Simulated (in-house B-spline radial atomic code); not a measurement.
# Mt⁶⁺: excited configurations

Aim: the energies of several excited configurations of Mt⁶⁺ above a reference configuration, each from its own self-consistent run.

Method: scalar-relativistic (spin-free one-electron X2C) B3LYP, spin-polarised, spherical density, exact exchange averaged over the configuration, Fermi nucleus, basis-set limit. Code: in-house B-spline radial atomic code version 1.

**1. Starting point**

* element: meitnerium (Z = 109)
* charge: +6
* electrons: 103
* configuration: [Rn] 5f14 6d3
* Hamiltonian: scalar-relativistic (X2C)
* nucleus: Fermi, rms radius 6.020 fm

The outer shells:

[Rn] 5f14 6d3
```
[Rn] core
5f [↑↓][↑↓][↑↓][↑↓][↑↓][↑↓][↑↓]
6d [↑ ][↑ ][↑ ][  ][  ]
```

Where spins are not typed, each open shell is filled with up spins first.

The configuration is taken from the isoelectronic series, and need not be the lowest at this charge.

Input settings:

```ini
Z = 109
electrons = 103.0
configuration = [Rn] 5f14 6d3
hamiltonian = x2c
method = b3lyp
spin_polarised = True
nucleus = fermi
rms_radius = 6.019619753085271
mass_number = 277
atomic_mass = 277.153525
speed_of_light = 137.035999084
exact_exchange = averaged over the configuration
```

From the earlier run of the reference: total energy -43676.868628 hartree. Levels, eight at most:

```tsv
orbital	occupation	energy (eV)	<r> (bohr)
5d down	5	-310.51	0.6259
6s up	1	-188.94	0.9997
6s down	1	-187.58	0.9943
6p up	3	-127.26	1.217
5f up	7	-126.82	0.7719
5f down	7	-126.29	0.7678
6p down	3	-124.79	1.210
6d up	3	-74.661	1.600
```

**2. Configuration [Xe] 4f14 5d9 5f14 6s2 6p6 6d3 7d1**

Changes to the settings of step 1:

```diff
@@ -2,3 +2,3 @@
 electrons = 103.0
-configuration = [Rn] 5f14 6d3
+configuration = [Xe] 4f14 5d9 5f14 6s2 6p6 6d3 7d1
 hamiltonian = x2c
```

On the command line:

```console
python run_scf.py task.json out
```

One command runs all members of the session, one after another, from task.json.

Main fields of the result record, rounded:

```text
status: converged
scf [iteration, energy, orbital gradient]:
  - [1, -43646.8091186, 2.82]
  - [2, -43660.2959957, 0.615]
  - [3, -43666.4023676, 0.145]
  - [4, -43666.6291609, 0.0573]
  - [5, -43666.6537753, 0.0187]
  - [6, -43666.6566102, 0.0012]
  - [7, -43666.6566231, 0.000608]
  - [8, -43666.6566298, 4.23e-05]
  - [9, -43666.6566298, 3.89e-06]
  - [10, -43666.6566298, 8.16e-08]
energy [hartree]: {"total": -43666.6566298, "kinetic": 60554.6678966, "nuclear": -119019.327151, "coulomb": 15472.4772188, "exact_exchange": -131.900518048, "xc": -542.574076151}
orbitals [hartree, bohr; first row names the columns]:
  - ["name", "occ", "eps", "<r>"]
  - ["1s up", 1.0, -6531.3919, 0.0092876]
  - ["1s down", 1.0, -6531.3919, 0.0092875]
  - ["2s up", 1.0, -1314.9563, 0.042108]
  - ["2s down", 1.0, -1314.9345, 0.042107]
  - ["2p up", 3.0, -1024.1028, 0.04188]
  - ["2p down", 3.0, -1024.0811, 0.041879]
  - ["3s up", 1.0, -352.92631, 0.11196]
  - ["3s down", 1.0, -352.91633, 0.11196]
  - ["3p up", 3.0, -274.62956, 0.1198]
  - ["3p down", 3.0, -274.61879, 0.1198]
  - ["3d up", 5.0, -217.85649, 0.11184]
  - ["3d down", 5.0, -217.83765, 0.11185]
  - ["4s up", 1.0, -101.93874, 0.24067]
  - ["4s down", 1.0, -101.91654, 0.24068]
  - ["4p up", 3.0, -76.364522, 0.26577]
  - ["4p down", 3.0, -76.344856, 0.26577]
  - ["4d up", 5.0, -55.007289, 0.27682]
  - ["4d down", 5.0, -54.981769, 0.27687]
  - ["5s up", 1.0, -28.244394, 0.47926]
  - ["5s down", 1.0, -28.172171, 0.4791]
  - ["5p up", 3.0, -19.715857, 0.54595]
  - ["5p down", 3.0, -19.630792, 0.54602]
  - ["4f up", 7.0, -35.694722, 0.26406]
  - ["4f down", 7.0, -35.674818, 0.26401]
  - ["5d up", 5.0, -12.061883, 0.6225]
  - ["5d down", 4.0, -11.996817, 0.62263]
  - ["5f up", 7.0, -5.2319694, 0.75582]
  - ["5f down", 7.0, -5.1635175, 0.75439]
  - ["6s up", 1.0, -7.4047527, 0.98662]
  - ["6s down", 1.0, -7.3293516, 0.98275]
  - ["6p up", 3.0, -5.0578235, 1.1909]
  - ["6p down", 3.0, -4.949497, 1.1868]
  - ["6d up", 3.0, -3.0208124, 1.537]
  - ["7d up", 1.0, -1.4398569, 3.1676]
sum_r [bohr^k]: {"-1": 1181.123, "1": 48.24591, "2": 49.30365}
energy_minus_base [hartree]: 10.2119983
```

Run time: 0.75 s. Hardware: 1 thread, shared host.

energy_minus_base is the energy less that of the reference run.

**3. Configuration [Xe] 4f13 5d10 5f14 6s2 6p6 6d3 6f1**

Changes to the settings of step 2:

```diff
@@ -2,3 +2,3 @@
 electrons = 103.0
-configuration = [Xe] 4f14 5d9 5f14 6s2 6p6 6d3 7d1
+configuration = [Xe] 4f13 5d10 5f14 6s2 6p6 6d3 6f1
 hamiltonian = x2c
```

From the record:

```text
status: converged
scf [iteration, energy, orbital gradient]:
  - [1, -43622.3157938, 2.82]
  - [2, -43634.6248806, 0.671]
  - [3, -43642.6797179, 0.137]
  - [4, -43642.9259231, 0.0557]
  - [5, -43642.9514705, 0.0178]
  - [6, -43642.9543057, 0.00113]
  - [7, -43642.9543181, 0.00066]
  - [8, -43642.9543251, 2.29e-05]
  - [9, -43642.9543251, 5.64e-06]
  - [10, -43642.9543251, 3.54e-07]
energy [hartree]: {"total": -43642.9543251, "kinetic": 60536.4826067, "nuclear": -118925.237808, "coulomb": 15418.7904615, "exact_exchange": -131.464785073, "xc": -541.524800553}
orbitals [hartree, bohr; first row names the columns]:
  - ["name", "occ", "eps", "<r>"]
  - ["1s up", 1.0, -6532.2768, 0.0092876]
  - ["1s down", 1.0, -6532.2772, 0.0092876]
  - ["2s up", 1.0, -1315.9219, 0.04211]
  - ["2s down", 1.0, -1315.9129, 0.042109]
  - ["2p up", 3.0, -1025.0682, 0.041883]
  - ["2p down", 3.0, -1025.0587, 0.041882]
  - ["3s up", 1.0, -354.06798, 0.11196]
  - ["3s down", 1.0, -354.00216, 0.11195]
  - ["3p up", 3.0, -275.77014, 0.1198]
  - ["3p down", 3.0, -275.69207, 0.11978]
  - ["3d up", 5.0, -218.98814, 0.11184]
  - ["3d down", 5.0, -218.91268, 0.11182]
  - ["4s up", 1.0, -102.80393, 0.2402]
  - ["4s down", 1.0, -102.6944, 0.24023]
  - ["4p up", 3.0, -77.133479, 0.26499]
  - ["4p down", 3.0, -77.031201, 0.26505]
  - ["4d up", 5.0, -55.736461, 0.27562]
  - ["4d down", 5.0, -55.625676, 0.27573]
  - ["5s up", 1.0, -28.408471, 0.4767]
  - ["5s down", 1.0, -28.365084, 0.47696]
  - ["5p up", 3.0, -19.790784, 0.54274]
  - ["5p down", 3.0, -19.756901, 0.54309]
  - ["4f up", 7.0, -36.510736, 0.26221]
  - ["4f down", 6.0, -36.408011, 0.26268]
  - ["5d up", 5.0, -12.078514, 0.61799]
  - ["5d down", 5.0, -12.048583, 0.6182]
  - ["5f up", 7.0, -5.2031946, 0.74721]
  - ["5f down", 7.0, -5.1685244, 0.7444]
  - ["6s up", 1.0, -7.3302492, 0.9842]
  - ["6s down", 1.0, -7.2696331, 0.9791]
  - ["6p up", 3.0, -4.9810038, 1.1902]
  - ["6p down", 3.0, -4.8782228, 1.183]
  - ["6d up", 3.0, -2.954413, 1.5435]
  - ["6f up", 1.0, -1.5240358, 2.3887]
sum_r [bohr^k]: {"-1": 1180.266, "1": 47.58923, "2": 44.64087}
energy_minus_base [hartree]: 33.914303
```

It took 0.7 s on 1 thread, shared host.

**4. Configuration [Xe] 4f14 5d10 5f14 6s2 6p5 6d3 6f1**

Changes to the settings of step 3:

```diff
@@ -2,3 +2,3 @@
 electrons = 103.0
-configuration = [Xe] 4f13 5d10 5f14 6s2 6p6 6d3 6f1
+configuration = [Xe] 4f14 5d10 5f14 6s2 6p5 6d3 6f1
 hamiltonian = x2c
```

From the record:

```text
status: converged
scf [iteration, energy, orbital gradient]:
  - [1, -43656.5831853, 2.82]
  - [2, -43668.4638825, 0.552]
  - [3, -43673.4622487, 0.139]
  - [4, -43673.6632506, 0.0537]
  - [5, -43673.6852032, 0.0182]
  - [6, -43673.6879004, 0.00121]
  - [7, -43673.6879114, 0.000374]
  - [8, -43673.6879138, 3.31e-05]
  - [9, -43673.6879139, 5.62e-06]
  - [10, -43673.6879139, 3.02e-07]
energy [hartree]: {"total": -43673.6879138, "kinetic": 60559.8252189, "nuclear": -119070.90542, "coulomb": 15512.8465405, "exact_exchange": -132.222837582, "xc": -543.231415904}
orbitals [hartree, bohr; first row names the columns]:
  - ["name", "occ", "eps", "<r>"]
  - ["1s up", 1.0, -6530.9061, 0.0092875]
  - ["1s down", 1.0, -6530.9024, 0.0092875]
  - ["2s up", 1.0, -1314.4379, 0.042108]
  - ["2s down", 1.0, -1314.4297, 0.042108]
  - ["2p up", 3.0, -1023.5852, 0.04188]
  - ["2p down", 3.0, -1023.5756, 0.04188]
  - ["3s up", 1.0, -352.44593, 0.11196]
  - ["3s down", 1.0, -352.44039, 0.11196]
  - ["3p up", 3.0, -274.15121, 0.11981]
  - ["3p down", 3.0, -274.14497, 0.11981]
  - ["3d up", 5.0, -217.37039, 0.11185]
  - ["3d down", 5.0, -217.36276, 0.11185]
  - ["4s up", 1.0, -101.47903, 0.2407]
  - ["4s down", 1.0, -101.46875, 0.2407]
  - ["4p up", 3.0, -75.909766, 0.26581]
  - ["4p down", 3.0, -75.899913, 0.26581]
  - ["4d up", 5.0, -54.552836, 0.27688]
  - ["4d down", 5.0, -54.542194, 0.27688]
  - ["5s up", 1.0, -27.825316, 0.47984]
  - ["5s down", 1.0, -27.800421, 0.47992]
  - ["5p up", 3.0, -19.321271, 0.54734]
  - ["5p down", 3.0, -19.297934, 0.54752]
  - ["4f up", 7.0, -35.241003, 0.26415]
  - ["4f down", 7.0, -35.232338, 0.26413]
  - ["5d up", 5.0, -11.702266, 0.6259]
  - ["5d down", 5.0, -11.678378, 0.62526]
  - ["5f up", 7.0, -4.9328326, 0.76863]
  - ["5f down", 7.0, -4.8948156, 0.76301]
  - ["6s up", 1.0, -7.2035806, 0.99541]
  - ["6s down", 1.0, -7.0950051, 0.98839]
  - ["6p up", 3.0, -4.9074273, 1.2047]
  - ["6p down", 2.0, -4.768857, 1.1982]
  - ["6d up", 3.0, -2.9201428, 1.5636]
  - ["6f up", 1.0, -1.5108195, 2.4209]
sum_r [bohr^k]: {"-1": 1181.594, "1": 47.28597, "2": 44.4588}
energy_minus_base [hartree]: 3.18071424
```

Wall time 0.71 s (1 thread, shared host).

**5. Run with [Rn] 5f14 6d2 7p1**

Changes to the settings of step 4:

```diff
@@ -2,3 +2,3 @@
 electrons = 103.0
-configuration = [Xe] 4f14 5d10 5f14 6s2 6p5 6d3 6f1
+configuration = [Rn] 5f14 6d2 7p1
 hamiltonian = x2c
```

From the record:

```text
status: converged
scf [iteration, energy, orbital gradient]:
  - [1, -43659.4446746, 2.82]
  - [2, -43671.0954553, 0.538]
  - [3, -43675.8299878, 0.139]
  - [4, -43676.0050043, 0.0531]
  - [5, -43676.0244887, 0.0175]
  - [6, -43676.0268651, 0.00126]
  - [7, -43676.0268748, 0.000271]
  - [8, -43676.0268761, 3.79e-05]
  - [9, -43676.0268761, 1.87e-06]
  - [10, -43676.0268761, 1.23e-07]
energy [hartree]: {"total": -43676.0268761, "kinetic": 60563.6612466, "nuclear": -119086.774667, "coulomb": 15522.7332988, "exact_exchange": -132.322986712, "xc": -543.323767427}
orbitals [hartree, bohr; first row names the columns]:
  - ["name", "occ", "eps", "<r>"]
  - ["1s up", 1.0, -6530.7647, 0.0092875]
  - ["1s down", 1.0, -6530.764, 0.0092875]
  - ["2s up", 1.0, -1314.3234, 0.042108]
  - ["2s down", 1.0, -1314.319, 0.042108]
  - ["2p up", 3.0, -1023.47, 0.04188]
  - ["2p down", 3.0, -1023.4653, 0.04188]
  - ["3s up", 1.0, -352.34406, 0.11196]
  - ["3s down", 1.0, -352.34208, 0.11196]
  - ["3p up", 3.0, -274.04928, 0.11981]
  - ["3p down", 3.0, -274.0471, 0.11981]
  - ["3d up", 5.0, -217.26886, 0.11185]
  - ["3d down", 5.0, -217.26535, 0.11185]
  - ["4s up", 1.0, -101.37685, 0.2407]
  - ["4s down", 1.0, -101.37234, 0.2407]
  - ["4p up", 3.0, -75.807683, 0.26581]
  - ["4p down", 3.0, -75.80349, 0.26581]
  - ["4d up", 5.0, -54.450429, 0.27688]
  - ["4d down", 5.0, -54.445389, 0.27688]
  - ["5s up", 1.0, -27.721286, 0.47984]
  - ["5s down", 1.0, -27.710547, 0.47988]
  - ["5p up", 3.0, -19.217196, 0.54737]
  - ["5p down", 3.0, -19.207264, 0.54742]
  - ["4f up", 7.0, -35.139571, 0.26414]
  - ["4f down", 7.0, -35.135804, 0.26413]
  - ["5d up", 5.0, -11.598239, 0.62604]
  - ["5d down", 5.0, -11.588026, 0.62584]
  - ["6s up", 1.0, -7.1070749, 0.99641]
  - ["6s down", 1.0, -7.0662064, 0.99298]
  - ["6p up", 3.0, -4.8167993, 1.2091]
  - ["6p down", 3.0, -4.7487233, 1.2041]
  - ["5f up", 7.0, -4.8321678, 0.76973]
  - ["5f down", 7.0, -4.8160262, 0.76684]
  - ["6d up", 2.0, -2.8591557, 1.5829]
  - ["7p up", 1.0, -1.9778041, 2.5051]
sum_r [bohr^k]: {"-1": 1181.739, "1": 47.1177, "2": 44.0011}
energy_minus_base [hartree]: 0.841751974
```

Wall time 0.7 s (1 thread, shared host).

**6. Run with [Xe] 4f14 5d9 5f14 6s2 6p6 6d3 7f1**

Changes to the settings of step 5:

```diff
@@ -2,3 +2,3 @@
 electrons = 103.0
-configuration = [Rn] 5f14 6d2 7p1
+configuration = [Xe] 4f14 5d9 5f14 6s2 6p6 6d3 7f1
 hamiltonian = x2c
```

From the record:

```text
status: converged
scf [iteration, energy, orbital gradient]:
  - [1, -43646.2912614, 2.82]
  - [2, -43659.8818957, 0.613]
  - [3, -43665.9065652, 0.145]
  - [4, -43666.1282667, 0.0572]
  - [5, -43666.1532677, 0.0186]
  - [6, -43666.1559492, 0.00119]
  - [7, -43666.1559613, 0.000572]
  - [8, -43666.1559672, 4.67e-05]
  - [9, -43666.1559672, 3.02e-06]
  - [10, -43666.1559672, 2.18e-07]
energy [hartree]: {"total": -43666.1559672, "kinetic": 60554.1566922, "nuclear": -119009.888744, "coulomb": 15463.9945964, "exact_exchange": -131.896072954, "xc": -542.522438541}
orbitals [hartree, bohr; first row names the columns]:
  - ["name", "occ", "eps", "<r>"]
  - ["1s up", 1.0, -6531.4787, 0.0092876]
  - ["1s down", 1.0, -6531.4787, 0.0092875]
  - ["2s up", 1.0, -1315.0424, 0.042108]
  - ["2s down", 1.0, -1315.0212, 0.042107]
  - ["2p up", 3.0, -1024.1889, 0.04188]
  - ["2p down", 3.0, -1024.1677, 0.041879]
  - ["3s up", 1.0, -353.01012, 0.11196]
  - ["3s down", 1.0, -353.00001, 0.11196]
  - ["3p up", 3.0, -274.71329, 0.1198]
  - ["3p down", 3.0, -274.70238, 0.1198]
  - ["3d up", 5.0, -217.94031, 0.11184]
  - ["3d down", 5.0, -217.92154, 0.11185]
  - ["4s up", 1.0, -102.02175, 0.24067]
  - ["4s down", 1.0, -101.99987, 0.24068]
  - ["4p up", 3.0, -76.447513, 0.26577]
  - ["4p down", 3.0, -76.428142, 0.26576]
  - ["4d up", 5.0, -55.090186, 0.27682]
  - ["4d down", 5.0, -55.065053, 0.27687]
  - ["5s up", 1.0, -28.326689, 0.47926]
  - ["5s down", 1.0, -28.254877, 0.4791]
  - ["5p up", 3.0, -19.798194, 0.54595]
  - ["5p down", 3.0, -19.713403, 0.54602]
  - ["4f up", 7.0, -35.777668, 0.26405]
  - ["4f down", 7.0, -35.757839, 0.26401]
  - ["5d up", 5.0, -12.144089, 0.62247]
  - ["5d down", 4.0, -12.079394, 0.62262]
  - ["5f up", 7.0, -5.3136101, 0.75557]
  - ["5f down", 7.0, -5.2456871, 0.75418]
  - ["6s up", 1.0, -7.4839584, 0.98642]
  - ["6s down", 1.0, -7.4109188, 0.98239]
  - ["6p up", 3.0, -5.1354902, 1.1906]
  - ["6p down", 3.0, -5.0282707, 1.1854]
  - ["6d up", 3.0, -3.0950426, 1.5307]
  - ["7f up", 1.0, -0.97076291, 4.4056]
sum_r [bohr^k]: {"-1": 1181.036, "1": 49.45595, "2": 59.73099}
energy_minus_base [hartree]: 10.7126609
```

Wall time 0.74 s (1 thread, shared host).

**7. Run with [Rn] 5f13 6d4**

Changes to the settings of step 6:

```diff
@@ -2,3 +2,3 @@
 electrons = 103.0
-configuration = [Xe] 4f14 5d9 5f14 6s2 6p6 6d3 7f1
+configuration = [Rn] 5f13 6d4
 hamiltonian = x2c
```

From the record:

```text
status: converged
scf [iteration, energy, orbital gradient]:
  - [1, -43656.5400659, 2.82]
  - [2, -43669.1446614, 0.587]
  - [3, -43674.7262472, 0.139]
  - [4, -43674.9352703, 0.0542]
  - [5, -43674.9574292, 0.0197]
  - [6, -43674.9601994, 0.00122]
  - [7, -43674.9602126, 0.00048]
  - [8, -43674.9602167, 4.07e-05]
  - [9, -43674.9602168, 4.47e-06]
  - [10, -43674.9602168, 1.07e-07]
energy [hartree]: {"total": -43674.9602168, "kinetic": 60563.4137931, "nuclear": -119072.3983, "coulomb": 15509.3973995, "exact_exchange": -132.235162039, "xc": -543.137947401}
orbitals [hartree, bohr; first row names the columns]:
  - ["name", "occ", "eps", "<r>"]
  - ["1s up", 1.0, -6530.8987, 0.0092875]
  - ["1s down", 1.0, -6530.8992, 0.0092875]
  - ["2s up", 1.0, -1314.4721, 0.042108]
  - ["2s down", 1.0, -1314.4635, 0.042108]
  - ["2p up", 3.0, -1023.6185, 0.041881]
  - ["2p down", 3.0, -1023.6099, 0.041881]
  - ["3s up", 1.0, -352.52723, 0.11196]
  - ["3s down", 1.0, -352.51374, 0.11196]
  - ["3p up", 3.0, -274.23343, 0.11981]
  - ["3p down", 3.0, -274.21828, 0.11981]
  - ["3d up", 5.0, -217.45193, 0.11185]
  - ["3d down", 5.0, -217.43447, 0.11185]
  - ["4s up", 1.0, -101.55287, 0.24069]
  - ["4s down", 1.0, -101.5389, 0.24069]
  - ["4p up", 3.0, -75.980564, 0.26579]
  - ["4p down", 3.0, -75.968435, 0.26579]
  - ["4d up", 5.0, -54.623814, 0.27686]
  - ["4d down", 5.0, -54.60861, 0.27685]
  - ["5s up", 1.0, -27.891096, 0.47959]
  - ["5s down", 1.0, -27.842976, 0.47947]
  - ["5p up", 3.0, -19.376069, 0.5466]
  - ["5p down", 3.0, -19.321397, 0.54654]
  - ["4f up", 7.0, -35.318166, 0.2641]
  - ["4f down", 7.0, -35.299713, 0.26413]
  - ["5d up", 5.0, -11.738014, 0.62392]
  - ["5d down", 5.0, -11.675296, 0.62363]
  - ["6s up", 1.0, -7.1469752, 0.99164]
  - ["6s down", 1.0, -7.0554619, 0.98609]
  - ["6p up", 3.0, -4.8330955, 1.2022]
  - ["6p down", 3.0, -4.6972345, 1.1957]
  - ["5f up", 7.0, -4.9337412, 0.76162]
  - ["5f down", 6.0, -4.8743034, 0.75776]
  - ["6d up", 4.0, -2.8342688, 1.5673]
sum_r [bohr^k]: {"-1": 1181.608, "1": 46.75226, "2": 41.37727}
energy_minus_base [hartree]: 1.90841133
```

Wall time 0.65 s (1 thread, shared host).

**8. All configurations in order**

| net move | configuration | 2|M_S|+1 | energy above the reference (eV) | largest <r> (bohr) |
| --- | --- | --- | --- | --- |
| 6d → 7p | [Rn] 5f14 6d2 7p1 | 4 | 22.905 | 2.51 |
| 5f → 6d | [Rn] 5f13 6d4 | 6 | 51.931 | 1.57 |
| 6p → 6f | [Xe] 4f14 5d10 5f14 6s2 6p5 6d3 6f1 | 6 | 86.552 | 2.42 |
| 5d → 7d | [Xe] 4f14 5d9 5f14 6s2 6p6 6d3 7d1 | 6 | 277.88 | 3.17 |
| 5d → 7f | [Xe] 4f14 5d9 5f14 6s2 6p6 6d3 7f1 | 6 | 291.51 | 4.41 |
| 4f → 6f | [Xe] 4f13 5d10 5f14 6s2 6p6 6d3 6f1 | 6 | 922.86 | 2.39 |

The lowest of them is 6d → 7p at 22.905 eV and the highest 4f → 6f at 922.86 eV. 3 of them lie more than 60 % above minus the reference's highest level (74.661 eV), in the range where a state can decay by emitting an electron. Two partly filled shells share a symmetry and can mix in the average, which may lower the energy, for: 5d → 7d. The reference has 2|M_S|+1 = 4; 5 of the configurations differ from it in spin. These are spherical averages at the typed spins, not spectroscopic levels.
